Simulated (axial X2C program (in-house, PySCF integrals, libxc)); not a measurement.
# RuLi⁺: bond curves in the non-relativistic limit (speed of light times 100)

Aim: find the lowest determinant of RuLi⁺, scan the bond at several levels and fit the constants.

Program: an in-house X2C program for linear molecules on PySCF integrals. Level of theory: all-electron X2C, Ru dyall-v3z, Li dyall-v3z. These are calculated values, not measurements.

## (1) The job

Input file task.json:

```json
{"zs": [44, 3], "q": 1, "bas": ["dyall-v3z", "dyall-v3z"], "levels": ["PBE0", "HF", "TPSS", "PBE50"], "cc": false, "r0": 2.58, "npts": 10, "nst": 2, "ntry": 6, "opt": {"cfac": 100}}
```

Keys: zs atomic numbers; q charge; bas basis sets; levels methods (HF also brings MP2); cc coupled cluster on or off; r0 starting distance in Å; npts points asked for on the curve; nst determinants followed; ntry starts of the search; cfac factor on the speed of light (100 gives the non-relativistic limit).

Launch:

```sh
$ python so2c.py task.json out
```

The Hamiltonian is the X2C one with the speed of light multiplied by 100, which is the non-relativistic limit. Basis: Ru dyall-v3z contracted to [11s10p7d3f2g], Li dyall-v3z contracted to [7s8p2d]; Gaussian nuclei, density fitting. Masses: Ru 101.904 u, Li 7.016 u.

Notation: σ, π±, δ± give the projection m of an orbital's angular momentum (0, ±1, ±2), α and β its spin, Λ and M_S the sums; ω is the projection of a spinor's total angular momentum and Ω the sum. Logs are in hartree.

The results follow Hamiltonian by Hamiltonian and level by level.

## (2) Which state to follow

PBE0 moves the distance from 2.580 Å to 2.880 Å and compares determinants there.

Spin-free determinants:

| ΔE (eV) | state | open shells |
| --- | --- | --- |
| 0.00 | M_S = 2, Λ = 2 | beyond closed shells: σα, π+α, π-α, δ+α, δ+β, δ-α |
| 0.33 | M_S = 2, Λ = 1 | beyond closed shells: σα, π+α, π+β, π-α, δ+α, δ-α |
| 0.35 | M_S = 2, Λ = 3 | beyond closed shells: 2 × σα, π+α, π+β, π-α, δ+α, δ+β, δ-α |
| 0.38 | M_S = 1, Λ = 3 | beyond closed shells: π+α, π+β, π-α, δ+α, δ+β, δ-α |
| 0.57 | M_S = 1, Λ = 2 | beyond closed shells: σβ, π+α, π-α, δ+α, δ+β, δ-α |
| 0.73 | M_S = 1, Λ = 0 | beyond closed shells: π+α, π-α |
| 0.91 | M_S = 2, Λ = 0 | beyond closed shells: 2 × σα, π+α, π-α |

## (3) PBE0, non-rel.

State followed: M_S = 2, Λ = 2 (beyond closed shells: σα, π+α, π-α, δ+α, δ+β, δ-α). The scan is laid around 2.880 Å, a first estimate of the minimum, and this SCF restarts from the orbitals of the search.

The SCF at the reference distance of 2.880 Å:

```text
spin-free X2C-1e  PBE0
basis functions 156  fitting functions 857  grid points 5087
iter        total energy     max residual
   1      -4450.638834769     9.03e-06
   2      -4450.638834774     4.22e-06
   3      -4450.638834775     1.36e-06
converged
one-electron -6187.55368710  Coulomb 1845.34312065  exact exchange -32.70282967  xc functional -99.97939415  nuclear repulsion 24.25395550
```

Along the bond, energies from the lowest point:

```
R (Å)  E (eV)  μ (D)  HOMO (eV)  LUMO (eV)  iterations
2.506  0.1291   6.41     -10.65      -7.64          11
2.621  0.0539   6.81     -10.54      -7.47          11
2.707  0.0213   7.12     -10.46      -7.36          11
2.794  0.0047   7.43     -10.37      -7.27          11
2.880  0.0000   7.75     -10.28      -7.22           3
2.981  0.0068   8.13     -10.17      -7.15           9
3.082  0.0233   8.52     -10.07      -7.08           9
3.211  0.0542   9.03      -9.93      -6.99          10
3.370  0.1025   9.66      -9.76      -6.88          10
3.600  0.1826  10.61      -9.52      -6.72          10
```

Dipoles are positive if Li is the positive end and refer to the centre of mass.

Outer orbitals at the reference distance:

```json
{"symmetry": "π-α", "occupied": "yes", "ε (eV)": "-13.46", "atomic character": "99% Ru d"}
{"symmetry": "π+α", "occupied": "yes", "ε (eV)": "-13.46", "atomic character": "99% Ru d"}
{"symmetry": "δ-α", "occupied": "yes", "ε (eV)": "-12.97", "atomic character": "100% Ru d"}
{"symmetry": "δ+α", "occupied": "yes", "ε (eV)": "-12.97", "atomic character": "100% Ru d"}
{"symmetry": "σα", "occupied": "yes", "ε (eV)": "-12.77", "atomic character": "96% Ru d"}
{"symmetry": "σβ", "occupied": "yes", "ε (eV)": "-11.39", "atomic character": "95% Ru d, 2% Li p"}
{"symmetry": "δ+β", "occupied": "yes", "ε (eV)": "-10.89", "atomic character": "100% Ru d"}
{"symmetry": "σα", "occupied": "yes", "ε (eV)": "-10.28", "atomic character": "54% Ru s, 21% Li s, 16% Li p"}
{"symmetry": "σβ", "occupied": "no", "ε (eV)": "-7.22", "atomic character": "52% Ru s, 28% Li s, 13% Li p"}
{"symmetry": "δ-β", "occupied": "no", "ε (eV)": "-7.19", "atomic character": "100% Ru d"}
{"symmetry": "π+β", "occupied": "no", "ε (eV)": "-7.13", "atomic character": "96% Ru d, 2% Li p"}
{"symmetry": "π-β", "occupied": "no", "ε (eV)": "-7.00", "atomic character": "96% Ru d, 3% Li p"}
```

PBE0 fields in the half plane through the axis: z from -2.4 to 5.1 Å across, distance from the axis 0.15 to 2.25 Å upwards; Ru lies at z = 0 and Li at z = 2.880 Å; the ELF is damped to zero where the density is low.

log10 density (e/bohr³). Ten even steps from ' ' (-6.00 ) to '@' (1.71 ):
```
..::::::--------------------------::::::......      
::::::------==============------------::::......    
::::------======================------::::::....    
::------====++++++++++++==========------::::......  
::----====++++******++++++++========----::::......  
----====++++**######**++++++++====++++==--::::......
----==++++**####%%####**++++++++++****++==--::......
--====++++**##%%@@%%##****++++++**##%%**++--::......
```

ELF. Ten even steps from ' ' (0.00 ) to '@' (1.00 ):
```
              ..........::::::::..                  
            ....::::::::::==++++==::                
            ..::::::::::--++##%%##++..              
            ..::::::::::--++%%%%##::                
          ..::--==--::::--**%%##..                  
      ......--**##++--::--**%%--                    
    ..::--==**##++##**====**##    @@@@@@++          
  ..::--++##%%..**..%%**++##**  **@@@@@@@@          
```

Re = 2.873 Å, ωe = 232.6 cm⁻¹, ωexe = 2.47 cm⁻¹, Be = 0.311 cm⁻¹, De = 0.917 eV, μ = 7.73 D.

## (4) HF, non-rel.

Output at 2.880 Å:

```text
spin-free X2C-1e  HF
basis functions 156  fitting functions 857  grid points 5087
iter        total energy     max residual
   1      -4448.767929641     2.06e-01
   2      -4448.785275989     4.49e-03
   3      -4448.786690071     3.39e-03
   4      -4448.787316033     2.72e-03
   5      -4448.787709527     1.85e-03
   6      -4448.787903898     8.06e-04
   7      -4448.787930633     3.36e-04
   8      -4448.787935817     1.63e-04
   9      -4448.787937659     5.79e-05
  10      -4448.787937907     2.50e-05
  11      -4448.787937938     8.72e-06
  12      -4448.787937943     5.30e-06
  13      -4448.787937945     1.25e-06
converged
one-electron -6187.92784017  Coulomb 1845.81500920  exact exchange -130.92906248  xc functional 0.00000000  nuclear repulsion 24.25395550
```

Re = 3.080 Å, ωe = 200.3 cm⁻¹, ωexe = 0.932 cm⁻¹, Be = 0.2707 cm⁻¹, De = 1.02 eV, μ = 7.46 D.

## (5) TPSS, non-rel.

The SCF at the reference distance of 2.880 Å:

```text
spin-free X2C-1e  TPSS
basis functions 156  fitting functions 857  grid points 5087
iter        total energy     max residual
   1      -4450.795267164     9.81e-02
   2      -4450.796177603     9.09e-03
   3      -4450.794453294     1.36e-02
   4      -4450.796951857     2.13e-03
   5      -4450.797015072     4.94e-04
   6      -4450.797017069     6.02e-05
   7      -4450.797017119     2.93e-05
   8      -4450.797017133     4.54e-06
   9      -4450.797017134     1.61e-06
converged
one-electron -6186.67293052  Coulomb 1844.42354115  exact exchange 0.00000000  xc functional -132.80158326  nuclear repulsion 24.25395550
```

Re = 2.867 Å, ωe = 236.1 cm⁻¹, Be = 0.3124 cm⁻¹, De = 0.834 eV, μ = 7.77 D.

## (6) PBE50, non-rel.

The SCF at the reference distance of 2.880 Å:

```text
spin-free X2C-1e  PBE50
basis functions 156  fitting functions 857  grid points 5087
iter        total energy     max residual
   1      -4450.778080886     6.98e-02
   2      -4450.780544957     3.05e-03
   3      -4450.780654739     3.44e-03
   4      -4450.780805526     6.99e-04
   5      -4450.780838375     4.58e-04
   6      -4450.780850306     2.83e-04
   7      -4450.780854818     1.12e-04
   8      -4450.780855346     3.18e-05
   9      -4450.780855443     1.15e-05
  10      -4450.780855450     2.24e-06
  11      -4450.780855450     5.83e-07
converged
one-electron -6188.20717489  Coulomb 1846.04622465  exact exchange -65.43635561  xc functional -67.43750510  nuclear repulsion 24.25395550
```

Re = 2.904 Å, ωe = 225.7 cm⁻¹, ωexe = 1.94 cm⁻¹, Be = 0.3045 cm⁻¹, De = 0.951 eV, μ = 7.55 D.

## (7) Correlated methods, non-rel.

Correlated methods: 8 electrons correlated (frozen shells, counted by type: Ru 4 s, 3 p, 1 d; Li 1 s), 252 virtual spinors in MP2.

MP2: Re = 2.899 Å, ωe = 229.8 cm⁻¹, Be = 0.3057 cm⁻¹, De = 0.806 eV.

## (8) A higher determinant, non-rel.

State: M_S = 2, Λ = 1 (beyond closed shells: σα, π+α, π+β, π-α, δ+α, δ-α).

Output at the reference distance:

```text
spin-free X2C-1e  PBE0
basis functions 156  fitting functions 857  grid points 5087
iter        total energy     max residual
   1      -4450.626840744     1.73e-05
   2      -4450.626840759     1.09e-05
   3      -4450.626840767     7.85e-06
   4      -4450.626840772     1.61e-06
   5      -4450.626840773     5.49e-07
converged
one-electron -6187.09574678  Coulomb 1844.87493084  exact exchange -32.69397586  xc functional -99.96600448  nuclear repulsion 24.25395550
```

```
R (Å)  E above the lowest PBE0 point (eV)
2.506                               0.360
2.621                               0.319
2.707                               0.309
2.794                               0.313
2.880                               0.326
2.981                               0.352
3.082                               0.386
3.211                               0.435
3.370                               0.503
```

Re = 2.725 Å, ωe = 265.8 cm⁻¹, Be = 0.3459 cm⁻¹, μ = 7.22 D. Te = 0.31 eV.

## (9) The non-rel. curves together

Energy (eV) of the followed determinant, non-rel., from each level's lowest point:

```
R (Å)   PBE0     HF    MP2   TPSS  PBE50
2.506  0.129  0.257  0.145  0.127  0.145
2.621  0.054  0.148  0.064  0.052  0.065
2.707  0.021  0.090  0.028  0.020  0.028
2.794  0.005  0.050  0.008  0.004  0.008
2.880  0.000  0.023  0.000  0.000  0.000
2.981  0.007  0.005  0.004  0.008  0.003
3.082  0.023  0.000  0.018  0.025  0.016
3.211  0.054  0.008  0.048  0.057  0.044
3.370  0.102  0.033  0.096  0.106  0.090
3.600  0.183  0.093  0.181  0.187  0.169
```

Time for the job: 1.8 min (1 thread of Arm Neoverse N1, shared host).

## (10) Results

Lowest determinant that the search found at its distance, non-rel.: M_S = 2, Λ = 2 (beyond closed shells: σα, π+α, π-α, δ+α, δ+β, δ-α).

```json
{"Hamiltonian": "non-rel.", "level": "PBE0", "Re (Å)": "2.873", "ωe (cm⁻¹)": "232.6", "De (eV)": "0.917", "μ (D)": "7.73"}
{"Hamiltonian": "non-rel.", "level": "HF", "Re (Å)": "3.080", "ωe (cm⁻¹)": "200.3", "De (eV)": "1.02", "μ (D)": "7.46"}
{"Hamiltonian": "non-rel.", "level": "MP2", "Re (Å)": "2.899", "ωe (cm⁻¹)": "229.8", "De (eV)": "0.806", "μ (D)": "n/a"}
{"Hamiltonian": "non-rel.", "level": "TPSS", "Re (Å)": "2.867", "ωe (cm⁻¹)": "236.1", "De (eV)": "0.834", "μ (D)": "7.77"}
{"Hamiltonian": "non-rel.", "level": "PBE50", "Re (Å)": "2.904", "ωe (cm⁻¹)": "225.7", "De (eV)": "0.951", "μ (D)": "7.55"}
```

Dipoles are positive if Li is the positive end and refer to the centre of mass.

Time per point (s) on 1 thread of Arm Neoverse N1, shared host (non-rel. runs); the times are rough: PBE0 0.56, HF 0.34, MP2 0.43, TPSS 0.81, PBE50 0.67.

Bond lengths run from 2.867 Å (non-rel. TPSS) to 3.080 Å (non-rel. HF).

De refers to Ru + Li+, each in the lowest determinant found, which need not be this curve's own limit. Each curve is one determinant whose occupation by symmetry is held fixed; it was picked as the lowest of a PBE0 search that is not exhaustive. De is counted from the lowest determinant-based energies of the atoms at the same level, without counterpoise correction. The meta-GGAs lack a current-density term, which matters for open shells with orbital currents, atoms included. With several unpaired electrons one determinant need not be a pure state. These are model numbers, with the speed of light changed.
